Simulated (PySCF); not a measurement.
# C3H9Dy (Dy(CH3)3): the cost of one run

Program: PySCF 2.14.0. Level of theory: PBE0, Dy lcecp-1-SVP with ECP55, C def2-SVP, H def2-SVP; scalar-relativistic core potentials, no spin–orbit coupling. These are calculated values, not measurements.

### 1 Where the work starts

13 atoms, charge 0, spin multiplicity 1.

Bond lengths: Dy1–C2 2.439 Å, Dy1–C6 2.439 Å, Dy1–C10 2.439 Å, C2–H3 1.090 Å, C2–H4 1.090 Å, C2–H5 1.090 Å, C6–H7 1.090 Å, C6–H8 1.090 Å, C6–H9 1.090 Å, C10–H11 1.090 Å, C10–H12 1.090 Å, C10–H13 1.090 Å. Angles: C2–Dy1–C6 120.0°, C2–Dy1–C10 120.0°, C6–Dy1–C10 120.0°, Dy1–C2–H3 109.5°, Dy1–C2–H4 109.5°, Dy1–C2–H5 109.5°, H3–C2–H4 109.5°, H3–C2–H5 109.5°, H4–C2–H5 109.5°, Dy1–C6–H7 109.5°, Dy1–C6–H8 109.5°, Dy1–C6–H9 109.5°, H7–C6–H8 109.5°, H7–C6–H9 109.5°, H8–C6–H9 109.5°, Dy1–C10–H11 109.5°, Dy1–C10–H12 109.5°, Dy1–C10–H13 109.5° and more.

As a file:

```xyz
13

Dy    0.0000    0.0000    0.0000
C     2.4391    0.0000    0.0000
H     2.8024    0.5138   -0.8900
H     2.8024    0.5138    0.8900
H     2.8024   -1.0277    0.0000
C    -1.2196    2.1123    0.0000
H    -1.8462    2.1700   -0.8900
H    -1.8462    2.1700    0.8900
H    -0.5112    2.9408    0.0000
C    -1.2196   -2.1123    0.0000
H    -0.9562   -2.6839   -0.8900
H    -0.9562   -2.6839    0.8900
H    -2.2912   -1.9131    0.0000
```

Formal oxidation states: Dy +3. Each metal's 9 4f electrons lie in its core potential, so multiplicities, spins and levels count the valence alone.

### 2 SCF at the start, singlet

Contents of run.py (the lines that set the calculation):

```python
mol = gto.M(atom='''
Dy     0.00000     0.00000     0.00000
C      2.43910     0.00000     0.00000
H      2.80240     0.51380    -0.89000
H      2.80240     0.51380     0.89000
H      2.80240    -1.02770     0.00000
C     -1.21960     2.11230     0.00000
H     -1.84620     2.17000    -0.89000
H     -1.84620     2.17000     0.89000
H     -0.51120     2.94080     0.00000
C     -1.21960    -2.11230     0.00000
H     -0.95620    -2.68390    -0.89000
H     -0.95620    -2.68390     0.89000
H     -2.29120    -1.91310     0.00000''',
    basis={'Dy': 'lcecp-1-SVP', 'C': 'def2-SVP', 'H': 'def2-SVP'},
    ecp={'Dy': 'lcecp-1-SVP'},
    charge=0, spin=0)
mf = dft.RKS(mol, xc='PBE0')
mf.grids.atom_grid = (50, 194)  # f atoms: unpruned, at least (60, 302)
mf = mf.density_fit()  # fitting sets: Dy AutoAux, C def2-universal-JKFIT, H def2-universal-JKFIT
mf.conv_tol = 1e-08; mf.max_cycle = 55
mf.kernel(dm0)  # dm0: free metal ions and neutral atoms
```

Launch:

```console
> OMP_NUM_THREADS=2 python run.py
```

**Question.** How long does this run take on 2 threads of Arm Neoverse V1, shared host, and how much memory does it need?

About 8.2 s, with a peak of 0.78 GiB.
